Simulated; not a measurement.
# Ga2S: one candidate structure, part 2 of 2

Where does Ga2S go from the start given, marcasite type (Pnnm, No. 58)?

DFT PBE, scalar-relativistic, plane waves, PAW.

## (4) Relaxing cell and atoms

The input, input.yaml:

```yaml
crystal:
  lattice:
    - [5.1793886308, 0.0, 0.0]
    - [0.0, 7.1000798037, 0.0]
    - [0.0, 0.0, 3.545158062]
  atoms:
    - { symbol: Ga, position: [0.1791226726, 0.3661823361, 0.0] }
    - { symbol: Ga, position: [0.8208773274, 0.6338176639, 0.0] }
    - { symbol: Ga, position: [0.6791226726, 0.1338176639, 0.5] }
    - { symbol: Ga, position: [0.3208773274, 0.8661823361, 0.5] }
    - { symbol: S, position: [0.0, 0.0, 0.0] }
    - { symbol: S, position: [0.5, 0.5, 0.5] }
basis:
  ecutwfc: 420
kpoints:
  mp_grid: { grid: [8, 6, 10] }
hamiltonian:
  xc: pbe
scf:
  occupations: { method: gaussian, width: 0.1 }
output:
  forces: true
  stress: true
  eigenvalues: true
relax:
  adjacent_minimum: "off"
  f_tol: 0.01
  max_steps: 80
  cell: { stress_tol: 0.05 }
```

The run is started by

```console
dft run input.yaml --threads 1 --pin off --max-ram 2560MiB --backend cpu --events-out ev --progress --plain --runs-dir out
```

The program printed:

```text
Warning: RAYON_NUM_THREADS=1 ignored (pool sized by the plan → 1); use --threads N
Engine: dft, aarch64-unknown-linux-gnu
Pseudopotentials: kind: paw
Pseudopotential: Ga, paw, valence charge 13, recommended cutoff 420 eV (normal), Ga.paw
Pseudopotential: S, paw, valence charge 6, recommended cutoff 420 eV (normal), S.paw
Functional definition: PBE
  parameter kappa = 0.804
  parameter beta = 0.06672455060314922
  exchange = pbe_x(kappa = kappa, mu = beta*pi^2/3)
  correlation = pbe_c(beta = beta)
Crystal: 6 atoms, lattice volume = 130.370 Å³
Basis set: ecut = 420 eV, 2541 PW (Γ), exchange–correlation on 72×96×48 points (8 copies of the dense FFT grid, shifted against one another)
Bands: 39, of which v1, the nominal top of the filled ones, is band 32 counted from 1 (31 counted from 0)
Symmetry: 8 space group operations
Space group: Pnnm (ITA 58), of the structure as read, at distance tolerance 5.1e-5 Å
k-points: 120 of 480
Non-local potential: Ga, projectors of the file, l = 0: 2, l = 1: 2, l = 2: 3, l = 3: 1
Non-local potential: S, projectors of the file, l = 0: 2, l = 1: 2, l = 2: 2
PAW form: soft (Blöchl's): semilocal exchange-correlation on the pseudo side does not see the compensation charge
PAW one-centre angular grid: Ga, 590 points (default); XC on 64 Gauss nodes
PAW one-centre angular grid: S, 110 points (default); XC on 64 Gauss nodes
Initial density: superposition of atomic densities (neutral atoms: chi_scale 0, normalization atom), corrected by the library's trained network
Initial wavefunctions: pseudopotential atomic-orbital guess
Functional: x = pbe(κ = 0.804, μ = 0.2195149727645171), c = pbe(β = 0.06672455060314922)
SCF iter   1: F=—  HF=-16936.696203 eV  |F-HF|=—  |Δ(HF+E_count)|=         —  Δρ=2.87e-3  dr2=1.60e-2  ethr=1.77e-3  ⟨swp⟩=6.0  Hψ=17950  notcnv=0
preconditioner: auto → Kerker (q_TF=auto, 2.423 Å⁻¹)  [metal: Δε(μ)=0.022 eV  Ē_g=13.967 eV  σ=0.100 eV  W_gap=0.13  n_scr=32 (ndim 8)  ℏωp=26.0 eV  f_vac=0.000  D(μ)=2.01/eV (n_scr^D=8)]
SCF iter   2: F=—  HF=-16936.691202 eV  |F-HF|=—  |Δ(HF+E_count)|=   5.00e-3  Δρ=1.67e-3  dr2=5.06e-3  ethr=2.51e-5  ⟨swp⟩=1.1  Hψ=5744  notcnv=0
SCF iter   3: F=—  HF=-16936.690992 eV  |F-HF|=—  |Δ(HF+E_count)|=   2.10e-4  Δρ=7.66e-4  dr2=6.45e-4  ethr=7.91e-6  ⟨swp⟩=2.0  Hψ=8320  notcnv=0
SCF iter   4: F=—  HF=-16936.690515 eV  |F-HF|=—  |Δ(HF+E_count)|=   4.77e-4  Δρ=2.89e-4  dr2=1.79e-4  ethr=1.01e-6  ⟨swp⟩=2.0  Hψ=7073  notcnv=0
SCF iter   5: F=—  HF=-16936.690546 eV  |F-HF|=—  |Δ(HF+E_count)|=   3.10e-5  Δρ=1.13e-4  dr2=2.83e-5  ethr=2.80e-7  ⟨swp⟩=2.6  Hψ=5896  notcnv=0
SCF iter   6: F=—  HF=-16936.690756 eV  |F-HF|=—  |Δ(HF+E_count)|=   2.10e-4  Δρ=2.89e-5  dr2=1.62e-6  ethr=4.42e-8  ⟨swp⟩=2.6  Hψ=8232  notcnv=0
SCF iter   7: F=—  HF=-16936.690757 eV  |F-HF|=—  |Δ(HF+E_count)|=   3.80e-7  Δρ=1.21e-5  dr2=1.53e-7  ethr=2.53e-9  ⟨swp⟩=2.0  Hψ=8323  notcnv=0
SCF iter   8: F=-16936.690757 eV  HF=-16936.690757 eV  |F-HF|=2.83e-9  |Δ(HF+E_count)|=   6.21e-9  Δρ=2.32e-6  dr2=1.30e-8  ethr=1.56e-10  ⟨swp⟩=8.2  Hψ=19468  notcnv=0
SCF 1 converged in 8 iterations: F = -16936.690757 eV  dr2 = 1.30e-8
relax step   1: F+E_penalty+E_count = -16936.69075662 eV  Δ(F+E_penalty+E_count) = +0.000e0 eV  max|allowed force component| = 2.246e-2 eV/Å  Δτ_max = 0.0000 Å  P = +0.355 GPa  Ω = 130.370 Å³  (8 SCF iters, dr2 threshold 1.00e-7 eV, accepted)
Crystal: 6 atoms, lattice volume = 131.578 Å³
Basis set: ecut = 420 eV, 2549 PW (Γ), exchange–correlation on 72×96×48 points (8 copies of the dense FFT grid, shifted against one another)
Initial density: handed on by an earlier stage of this run
Initial wavefunctions: those handed on with the density
iter 1 solved again at ethr=1.33e-6 eV; its pass at ethr=3.10e-3 eV (dr2=8.52e-4 eV) is discarded
SCF iter   1: F=—  HF=-16936.698829 eV  |F-HF|=—  |Δ(HF+E_count)|=         —  Δρ=8.16e-4  dr2=8.94e-4  ethr=1.33e-6  ⟨swp⟩=2.8  Hψ=25432  notcnv=0
preconditioner: auto → Kerker (q_TF=auto, 2.419 Å⁻¹)  [metal: Δε(μ)=0.008 eV  Ē_g=13.956 eV  σ=0.100 eV  W_gap=0.05  n_scr=32 (ndim 8)  ℏωp=25.9 eV  f_vac=0.000  D(μ)=1.87/eV (n_scr^D=8)]
SCF iter   2: F=—  HF=-16936.698713 eV  |F-HF|=—  |Δ(HF+E_count)|=   1.16e-4  Δρ=4.62e-4  dr2=3.15e-4  ethr=1.33e-6  ⟨swp⟩=1.0  Hψ=4681  notcnv=0
SCF iter   3: F=—  HF=-16936.698863 eV  |F-HF|=—  |Δ(HF+E_count)|=   1.51e-4  Δρ=1.03e-4  dr2=2.22e-5  ethr=4.92e-7  ⟨swp⟩=3.0  Hψ=8580  notcnv=0
SCF iter   4: F=—  HF=-16936.698870 eV  |F-HF|=—  |Δ(HF+E_count)|=   6.45e-6  Δρ=6.28e-5  dr2=5.36e-6  ethr=3.47e-8  ⟨swp⟩=2.0  Hψ=8393  notcnv=0
SCF iter   5: F=—  HF=-16936.698867 eV  |F-HF|=—  |Δ(HF+E_count)|=   2.88e-6  Δρ=2.33e-5  dr2=1.03e-6  ethr=8.38e-9  ⟨swp⟩=2.0  Hψ=8528  notcnv=0
SCF iter   6: F=-16936.698867 eV  HF=-16936.698867 eV  |F-HF|=5.45e-8  |Δ(HF+E_count)|=   2.84e-7  Δρ=8.78e-6  dr2=1.57e-7  ethr=9.37e-10  ⟨swp⟩=5.2  Hψ=20054  notcnv=0
SCF 2 converged in 6 iterations: F = -16936.698867 eV  dr2 = 1.57e-7
relax step   2: F+E_penalty+E_count = -16936.69886721 eV  Δ(F+E_penalty+E_count) = -8.111e-3 eV  max|allowed force component| = 9.076e-3 eV/Å  Δτ_max = 0.0072 Å  P = +0.186 GPa  Ω = 131.578 Å³  energy of the carried Pulay correction = -2.243e-4 eV  (6 SCF iters, dr2 threshold 6.00e-7 eV, accepted)
Crystal: 6 atoms, lattice volume = 134.038 Å³
Basis set: ecut = 420 eV, 2621 PW (Γ), exchange–correlation on 72×96×48 points (8 copies of the dense FFT grid, shifted against one another)
iter 1 solved again at ethr=9.97e-6 eV; its pass at ethr=3.10e-3 eV (dr2=6.38e-3 eV) is discarded
SCF iter   1: F=—  HF=-16936.708308 eV  |F-HF|=—  |Δ(HF+E_count)|=         —  Δρ=2.24e-3  dr2=6.42e-3  ethr=9.97e-6  ⟨swp⟩=2.3  Hψ=31699  notcnv=0
preconditioner: auto → Kerker (q_TF=auto, 2.412 Å⁻¹)  [metal: Δε(μ)=0.015 eV  Ē_g=13.892 eV  σ=0.100 eV  W_gap=0.08  n_scr=32 (ndim 8)  ℏωp=25.7 eV  f_vac=0.000  D(μ)=1.89/eV (n_scr^D=8)]
SCF iter   2: F=—  HF=-16936.707765 eV  |F-HF|=—  |Δ(HF+E_count)|=   5.44e-4  Δρ=1.28e-3  dr2=2.19e-3  ethr=9.97e-6  ⟨swp⟩=1.1  Hψ=4688  notcnv=0
SCF iter   3: F=—  HF=-16936.707892 eV  |F-HF|=—  |Δ(HF+E_count)|=   1.27e-4  Δρ=2.84e-4  dr2=1.23e-4  ethr=3.43e-6  ⟨swp⟩=3.0  Hψ=8559  notcnv=0
SCF iter   4: F=—  HF=-16936.707969 eV  |F-HF|=—  |Δ(HF+E_count)|=   7.70e-5  Δρ=9.50e-5  dr2=2.45e-5  ethr=1.92e-7  ⟨swp⟩=2.2  Hψ=6587  notcnv=0
SCF iter   5: F=—  HF=-16936.707972 eV  |F-HF|=—  |Δ(HF+E_count)|=   3.15e-6  Δρ=5.99e-5  dr2=4.69e-6  ethr=3.83e-8  ⟨swp⟩=2.0  Hψ=8530  notcnv=0
SCF iter   6: F=—  HF=-16936.707969 eV  |F-HF|=—  |Δ(HF+E_count)|=   2.34e-6  Δρ=2.72e-5  dr2=1.69e-6  ethr=7.33e-9  ⟨swp⟩=2.4  Hψ=9623  notcnv=0
SCF iter   7: F=-16936.707970 eV  HF=-16936.707970 eV  |F-HF|=4.45e-9  |Δ(HF+E_count)|=   5.17e-7  Δρ=9.86e-6  dr2=2.36e-7  ethr=9.24e-10  ⟨swp⟩=3.5  Hψ=22082  notcnv=0
SCF 3 converged in 7 iterations: F = -16936.707970 eV  dr2 = 2.36e-7
relax step   3: F+E_penalty+E_count = -16936.70797000 eV  Δ(F+E_penalty+E_count) = -9.103e-3 eV  max|allowed force component| = 6.058e-2 eV/Å  Δτ_max = 0.0188 Å  P = -0.291 GPa  Ω = 134.038 Å³  energy of the carried Pulay correction = -6.751e-4 eV  (7 SCF iters, dr2 threshold 5.91e-7 eV, accepted)
[... 11 lines left out ...]
relax step   4: F+E_penalty+E_count = -16936.71050206 eV  Δ(F+E_penalty+E_count) = -2.532e-3 eV  max|allowed force component| = 2.210e-2 eV/Å  Δτ_max = 0.0187 Å  P = +0.057 GPa  Ω = 133.423 Å³  energy of the carried Pulay correction = -5.631e-4 eV  (6 SCF iters, dr2 threshold 2.53e-7 eV, accepted)
[... 11 lines left out ...]
relax step   5: F+E_penalty+E_count = -16936.71114685 eV  Δ(F+E_penalty+E_count) = -6.448e-4 eV  max|allowed force component| = 1.747e-2 eV/Å  Δτ_max = 0.0089 Å  P = -0.019 GPa  Ω = 133.499 Å³  energy of the carried Pulay correction = -5.769e-4 eV  (6 SCF iters, dr2 threshold 6.68e-8 eV, accepted)
[... 10 lines left out ...]
relax step   6: F+E_penalty+E_count = -16936.71142976 eV  Δ(F+E_penalty+E_count) = -2.829e-4 eV  max|allowed force component| = 6.969e-3 eV/Å  Δτ_max = 0.0037 Å  P = -0.017 GPa  Ω = 133.749 Å³  energy of the carried Pulay correction = -6.224e-4 eV  (6 SCF iters, dr2 threshold 2.91e-8 eV, accepted)
[... 11 lines left out ...]
relax step   7: F+E_penalty+E_count = -16936.71163471 eV  Δ(F+E_penalty+E_count) = -2.050e-4 eV  max|allowed force component| = 2.688e-3 eV/Å  Δτ_max = 0.0084 Å  P = +0.022 GPa  Ω = 134.181 Å³  energy of the carried Pulay correction = -7.008e-4 eV  (6 SCF iters, dr2 threshold 1.33e-8 eV, accepted)
[... 14 lines left out ...]
relax step   8: F+E_penalty+E_count = -16936.71163309 eV  Δ(F+E_penalty+E_count) = +1.622e-6 eV  max|allowed force component| = 2.891e-3 eV/Å  Δτ_max = 0.0052 Å  P = +0.024 GPa  Ω = 134.560 Å³  energy of the carried Pulay correction = -7.695e-4 eV  (9 SCF iters, accepted)
[... 13 lines left out ...]
relax step   9: F+E_penalty+E_count = -16936.71157115 eV  Δ(F+E_penalty+E_count) = +6.194e-5 eV  max|allowed force component| = 1.160e-3 eV/Å  Δτ_max = 0.0087 Å  P = +0.014 GPa  Ω = 135.238 Å³  energy of the carried Pulay correction = -8.917e-4 eV  (9 SCF iters, accepted)
Basis set: ecut = 420 eV, 2629 PW (Γ), exchange–correlation on 72×100×50 points (8 copies of the dense FFT grid, shifted against one another)
Initial wavefunctions: pseudopotential atomic-orbital guess (no wavefunctions were taken with the density)
iter 1 solved again at ethr=2.64e-7 eV; its pass at ethr=3.10e-3 eV (dr2=1.69e-4 eV) is discarded
SCF iter   1: F=—  HF=-16936.703896 eV  |F-HF|=—  |Δ(HF+E_count)|=         —  Δρ=6.97e-4  dr2=1.65e-5  ethr=2.64e-7  ⟨swp⟩=2.2  Hψ=27620  notcnv=0
preconditioner: auto → Kerker (q_TF=auto, 2.408 Å⁻¹)  [metal: Δε(μ)=0.039 eV  Ē_g=13.895 eV  σ=0.100 eV  W_gap=0.22  n_scr=32 (ndim 8)  ℏωp=25.5 eV  f_vac=0.000  D(μ)=1.40/eV (n_scr^D=4)]
SCF iter   2: F=—  HF=-16936.710201 eV  |F-HF|=—  |Δ(HF+E_count)|=   6.31e-3  Δρ=3.53e-4  dr2=3.95e-6  ethr=2.58e-8  ⟨swp⟩=2.0  Hψ=6032  notcnv=0
SCF iter   3: F=—  HF=-16936.712367 eV  |F-HF|=—  |Δ(HF+E_count)|=   2.17e-3  Δρ=3.87e-5  dr2=9.41e-8  ethr=6.17e-9  ⟨swp⟩=2.0  Hψ=5993  notcnv=0
SCF iter   4: F=—  HF=-16936.712393 eV  |F-HF|=—  |Δ(HF+E_count)|=   2.55e-5  Δρ=5.82e-6  dr2=2.36e-8  ethr=1.47e-10  ⟨swp⟩=2.0  Hψ=8527  notcnv=0
SCF iter   5: F=—  HF=-16936.712393 eV  |F-HF|=—  |Δ(HF+E_count)|=   3.78e-8  Δρ=2.21e-6  dr2=7.37e-9  ethr=3.69e-11  ⟨swp⟩=2.0  Hψ=7357  notcnv=0
SCF iter   6: F=—  HF=-16936.712393 eV  |F-HF|=—  |Δ(HF+E_count)|=   2.03e-8  Δρ=8.67e-7  dr2=1.93e-9  ethr=1.15e-11  ⟨swp⟩=2.3  Hψ=6901  notcnv=0
SCF iter   7: F=—  HF=-16936.712393 eV  |F-HF|=—  |Δ(HF+E_count)|=   1.77e-9  Δρ=2.94e-7  dr2=1.84e-10  ethr=3.01e-12  ⟨swp⟩=2.0  Hψ=5887  notcnv=0
SCF iter   8: F=-16936.712393 eV  HF=-16936.712393 eV  |F-HF|=7.28e-12  |Δ(HF+E_count)|=  6.55e-11  Δρ=7.51e-8  dr2=1.48e-11  ethr=1.00e-12  ⟨swp⟩=4.0  Hψ=14565  notcnv=0
SCF 10 converged in 8 iterations: F = -16936.712393 eV  dr2 = 1.48e-11
relax step  10: F+E_penalty+E_count = -16936.71239291 eV  Δ(F+E_penalty+E_count) = -8.218e-4 eV  max|allowed force component| = 1.130e-3 eV/Å  Δτ_max = 0.0000 Å  P = +0.015 GPa  Ω = 135.238 Å³  stress off target by 2.75e-2 GPa  SCF on the basis re-selected at this cell (its energy is not comparable with the rows above)  (8 SCF iters)
basis re-selected at this cell: Δ(F+E_penalty+E_count) = -8.218e-4 eV, ΔP = +0.001 GPa vs the last step (what re-selecting the basis moved, of the pressure what is left beyond the Pulay correction that the steps carried, after the strain that the cell walked since its last selection, with what the two solves' SCF thresholds leave and, on support functions, any second-order correction that the steps lacked; it is no measure of the basis error at this ecutwfc). The dense FFT grid was sized anew with the basis: this SCF ran on 36×50×25 points, the steps before it on 36×48×24, so part of this shift can come from that change (see relax.cell in the input reference). This SCF's stress stands 2.75e-2 GPa from its target on what of the cell is left free (relax.cell.stress_tol is 5.00e-2 GPa) and its largest allowed force component is 1.13e-3 eV/Å (relax.f_tol is 1.00e-2 eV/Å): within both
SCF converged after 8 iterations
Free energy (F): -16936.712393 eV
Harris-Foulkes:  -16936.712393 eV  (|F-HF|=7.28e-12)
Internal energy: -16936.705394 eV  (E = F + TS)
E sigma→0 (E₀):  -16936.708894 eV
Entropy (-TS):   -0.006999 eV (-1.166 meV/atom)
Fermi energy:    7.008868 eV
--- Per-component energies (eV) ---
  E_band       = -283.464651
  E_kinetic    = 666.474280
  E_local      = -8414.823579  (includes V_loc(G=0)·N_el)
  E_nonlocal   = 1744.476024
  E_hartree    = 3874.975587
  E_xc         = -469.580787
  E_vxc        = -403.873606  (∫ρ·V_xc dr)
  E_paw        = -9138.610937  (= ΣΔE_a)
  E_vpaw       = -1625.668640  (= ΣTr[D̂ρ^β])
  E_aug_tail   = -0.000429  (compensation charges beyond the density's cutoff)
  E_ewald      = -5199.615554
  E_smearing   = -0.006999  (= −TS)
  E_closure    = 0.000000  (closes the sum)
  Σ components = -16936.712393   (vs F -16936.712393, Δ=0.00e0)
--- Forces (eV/Å), atoms counted from 1 ---
  atom   1  Ga    -0.00112968     0.00095166     0.00000000
  atom   2  Ga     0.00112968    -0.00095166    -0.00000000
  atom   3  Ga    -0.00112968    -0.00095166     0.00000000
  atom   4  Ga     0.00112968     0.00095166    -0.00000000
  atom   5  S      0.00000000     0.00000000     0.00000000
  atom   6  S     -0.00000000     0.00000000     0.00000000
  max |Σ_I F_I| component: 3.47e-18 eV/Å
--- Stress (GPa, compression-positive) ---
        0.027500       0.000000      -0.000000
        0.000000       0.002916       0.000000
       -0.000000       0.000000       0.014083
  P = ⅓ Tr σ = 0.0148 GPa (0.148 kbar)
--- Band table (eV; the first three rows and the last of 120) ---
  k-point 0: bands = ["-8.1393", "-8.1313", "-8.0056", "-7.9893", "-7.9865", "-7.9700", "-7.9687", "-7.9658", "-7.9613", "-7.9594", "-7.9576", "-7.9485", "-7.9432", "-7.9357", "-7.9169", "-7.8757", "-7.8731", "-7.8669", "-7.8527", "-7.8240", "-6.8943", "-6.4256", "-0.4340", "1.0987", "1.1523", "1.6378", "2.9059", "3.5142", "4.1137", "4.5681", "6.5575", "7.6318", "7.6900", "7.9794", "9.4896", "10.0066", "10.3226", "10.8370", "12.2173"]
  k-point 1: bands = ["-8.1354", "-8.1329", "-8.0041", "-7.9951", "-7.9944", "-7.9722", "-7.9687", "-7.9664", "-7.9625", "-7.9610", "-7.9594", "-7.9567", "-7.9498", "-7.9318", "-7.9029", "-7.8773", "-7.8755", "-7.8670", "-7.8497", "-7.8227", "-6.8172", "-6.3597", "-0.3329", "1.0683", "1.1988", "1.4962", "2.9757", "3.5240", "3.8582", "4.3406", "6.8032", "7.5766", "7.7129", "7.8888", "9.4578", "9.9547", "10.5425", "10.8243", "11.2977"]
  k-point 2: bands = ["-8.1377", "-8.1256", "-8.0274", "-8.0098", "-8.0003", "-7.9802", "-7.9798", "-7.9727", "-7.9644", "-7.9608", "-7.9597", "-7.9521", "-7.9427", "-7.9229", "-7.8893", "-7.8812", "-7.8798", "-7.8671", "-7.8425", "-7.8193", "-6.6032", "-6.1832", "-0.0313", "0.7578", "0.9868", "1.4954", "3.1679", "3.5077", "3.6675", "4.0405", "6.9531", "7.2634", "7.4744", "7.9070", "9.0017", "9.6876", "9.7711", "10.4696", "11.2170"]
  k-point 119: bands = ["-8.1597", "-8.1597", "-8.0586", "-8.0586", "-8.0018", "-8.0018", "-7.9716", "-7.9716", "-7.9674", "-7.9674", "-7.9303", "-7.9303", "-7.9186", "-7.9186", "-7.8896", "-7.8896", "-7.8725", "-7.8725", "-7.8281", "-7.8281", "-5.6951", "-5.6951", "0.3190", "0.3190", "0.9335", "0.9335", "2.1754", "2.1754", "4.1749", "4.1749", "5.7690", "5.7690", "7.4058", "7.4058", "8.2363", "8.2363", "11.1853", "11.1853", "12.4724"]
--- Relaxed structure (9 steps of the walk, 9 accepted, 1 SCFs on fresh bases) ---
  F+E_penalty+E_count = -16936.71239291 eV   max|allowed force component| = 1.130e-3 eV/Å   (the final SCF, on the basis selected at the relaxed cell)
  cell:  # Å, volume = 135.2376 Å³
    - [4.975053776975479, 4.0044841804897414e-32, 3.521370490126829e-32]
    - [5.529886410186202e-32, 7.476302114931633, -1.52655654293484e-32]
    - [2.2487165391036624e-32, -7.622286488194191e-33, 3.635907417420596]
  atoms:
    - { symbol: Ga, position: [0.1835832038970931, 0.36917683964263925, -1.871268417768796e-33] }
    - { symbol: Ga, position: [0.8164167961029067, 0.6308231603573607, 1.8913708512652715e-33] }
    - { symbol: Ga, position: [0.6835832038970932, 0.13082316035736083, 0.5] }
    - { symbol: Ga, position: [0.3164167961029069, 0.8691768396426393, 0.5] }
    - { symbol: S, position: [1.8141945889772701e-19, -1.5270281496279845e-20, -1.1209527189425158e-35] }
    - { symbol: S, position: [0.5, 0.5, 0.5] }
```

Run time: 5.8 min. Hardware: 1 thread of Arm Neoverse V2, shared host; peak memory 0.69 GiB.

Relaxation path:

```csv
step,E - E(step 1) (eV/cell),largest force component (eV/Å),pressure (GPa),volume (Å³)
1,0.0000,0.0225,0.36,130.37
2,-0.0081,0.0091,0.19,131.58
3,-0.0172,0.0606,-0.29,134.04
4,-0.0197,0.0221,0.06,133.42
5,-0.0204,0.0175,-0.02,133.50
6,-0.0207,0.0070,-0.02,133.75
7,-0.0209,0.0027,0.02,134.18
8,-0.0209,0.0029,0.02,134.56
9,-0.0208,0.0012,0.01,135.24
10,-0.0216,0.0011,0.01,135.24
```

Step 1 is the start. Step 10 repeats the geometry before it on a plane-wave basis chosen anew for that cell, so its energy need not be comparable with the rows above.

|  | before | after | change |
| --- | --- | --- | --- |
| a (Å) | 5.179 | 4.975 | -3.9 % |
| b (Å) | 7.100 | 7.476 | +5.3 % |
| c (Å) | 3.545 | 3.636 | +2.6 % |
| volume (Å³/atom) | 21.73 | 22.54 | +3.7 % |
| shortest distance (Å) | 2.609 | 2.596 | -0.5 % |
| space group (0.01 Å) | Pnnm | Pnnm | same |

Forces and stress were held to the start's 8 operations: a distortion of lower symmetry was not tested.

## (5) Changed: ecutwfc 51.4 Ry, mp_grid.shift [0.5, 0.5, 0.5]

The input, input.yaml:

```yaml
crystal:
  lattice:
    - [4.975053777, 0.0, 0.0]
    - [0.0, 7.4763021149, 0.0]
    - [0.0, 0.0, 3.6359074174]
  atoms:
    - { symbol: Ga, position: [0.1835832039, 0.3691768396, 0.0] }
    - { symbol: Ga, position: [0.8164167961, 0.6308231604, 0.0] }
    - { symbol: Ga, position: [0.6835832039, 0.1308231604, 0.5] }
    - { symbol: Ga, position: [0.3164167961, 0.8691768396, 0.5] }
    - { symbol: S, position: [0.0, 0.0, 0.0] }
    - { symbol: S, position: [0.5, 0.5, 0.5] }
basis:
  ecutwfc: "51.4 Ry"
kpoints:
  mp_grid: { grid: [8, 6, 10], shift: [0.5, 0.5, 0.5] }
hamiltonian:
  xc: pbe
scf:
  occupations: { method: gaussian, width: 0.1 }
output:
  forces: true
  eigenvalues: true
  stress: true
```

The run is started by

```console
dft run input.yaml --threads 1 --pin off --max-ram 2560MiB --backend cpu --events-out ev --progress --plain --runs-dir out
```

The program printed, shortened:

```text
Warning: RAYON_NUM_THREADS=1 ignored (pool sized by the plan → 1); use --threads N
[...]
[... 4 set-up lines as earlier in the session ...]
[...]
Crystal: 6 atoms, lattice volume = 135.238 Å³
Basis set: ecut = 699.3326265218916 eV, 5667 PW (Γ), exchange–correlation on 90×144×64 points (8 copies of the dense FFT grid, shifted against one another)
Bands: 39, of which v1, the nominal top of the filled ones, is band 32 counted from 1 (31 counted from 0)
[... 2 set-up lines as earlier in the session ...]
k-points: 60 of 480
[...]
SCF iter   1: F=—  HF=-16936.719720 eV  |F-HF|=—  |Δ(HF+E_count)|=         —  Δρ=3.14e-3  dr2=2.05e-2  ethr=1.77e-3  ⟨swp⟩=7.0  Hψ=9892  notcnv=0
[...]
SCF iter   8: F=-16936.712891 eV  HF=-16936.712891 eV  |F-HF|=3.57e-9  |Δ(HF+E_count)|=   4.98e-8  Δρ=4.39e-6  dr2=2.90e-8  ethr=1.56e-10  ⟨swp⟩=9.5  Hψ=12768  notcnv=0
[...]
SCF converged after 8 iterations
Free energy (F): -16936.712891 eV
[...]
E sigma→0 (E₀):  -16936.709415 eV
Entropy (-TS):   -0.006952 eV (-1.159 meV/atom)
Fermi energy:    7.036984 eV
[...]
--- Forces (eV/Å), atoms counted from 1 ---
  atom   1  Ga     0.01661047    -0.01261652     0.00000000
  atom   2  Ga    -0.01661047     0.01261652    -0.00000000
  atom   3  Ga     0.01661047     0.01261652     0.00000000
  atom   4  Ga    -0.01661047    -0.01261652    -0.00000000
  atom   5  S     -0.00000000    -0.00000000     0.00000000
  atom   6  S      0.00000000     0.00000000     0.00000000
[...]
--- Stress (GPa, compression-positive) ---
       -0.096972      -0.000000      -0.000000
       -0.000000      -0.013568       0.000000
       -0.000000       0.000000       0.109024
  P = ⅓ Tr σ = -0.0005 GPa (-0.005 kbar)
--- Band table (eV; the first three rows and the last of 60) ---
[...]
```

Run time: 34 s. Hardware: 1 thread of Arm Neoverse V2, shared host; peak memory 0.74 GiB.

| run | ending | energy change | pressure (GPa) | gap (eV) | force (eV/Å) | cycles | time |
| --- | --- | --- | --- | --- | --- | --- | --- |
| step 4 | converged | 0 | 0.0 | 0.00 | 0.00 | - | 5.8 min |
| variant | converged | -0.1 meV/atom | 0.0 | 0.00 | 0.02 | 8 | 34 s |

Changing the cutoff and k-point mesh leaves the energy as it was (-0.1 meV/atom).

## (6) Results

This closing draws on all 2 parts. Changes of volume or cell count from the first structure of part 1.

Formation energies count from the elements, computed with the same settings in runs not shown here.

| quantity | value |
| --- | --- |
| cell | a = 4.975 Å, b = 7.476 Å, c = 3.636 Å, α = 90.00°, β = 90.00°, γ = 90.00° |
| space group | Pnnm (No. 58) |
| volume | 22.54 Å³/atom |
| gap on the mesh | none (metal) |
| formation energy from the elements | -0.085 eV/atom |

The space group stayed Pnnm, and from the first guess the volume went from 17.10 to 22.54 Å³/atom. With -0.08 eV/atom it lies under the elements, which doesn't yet make it stable against other compounds of them. Spin polarisation is off in the runs that give these values; a magnetic solution could lie lower.
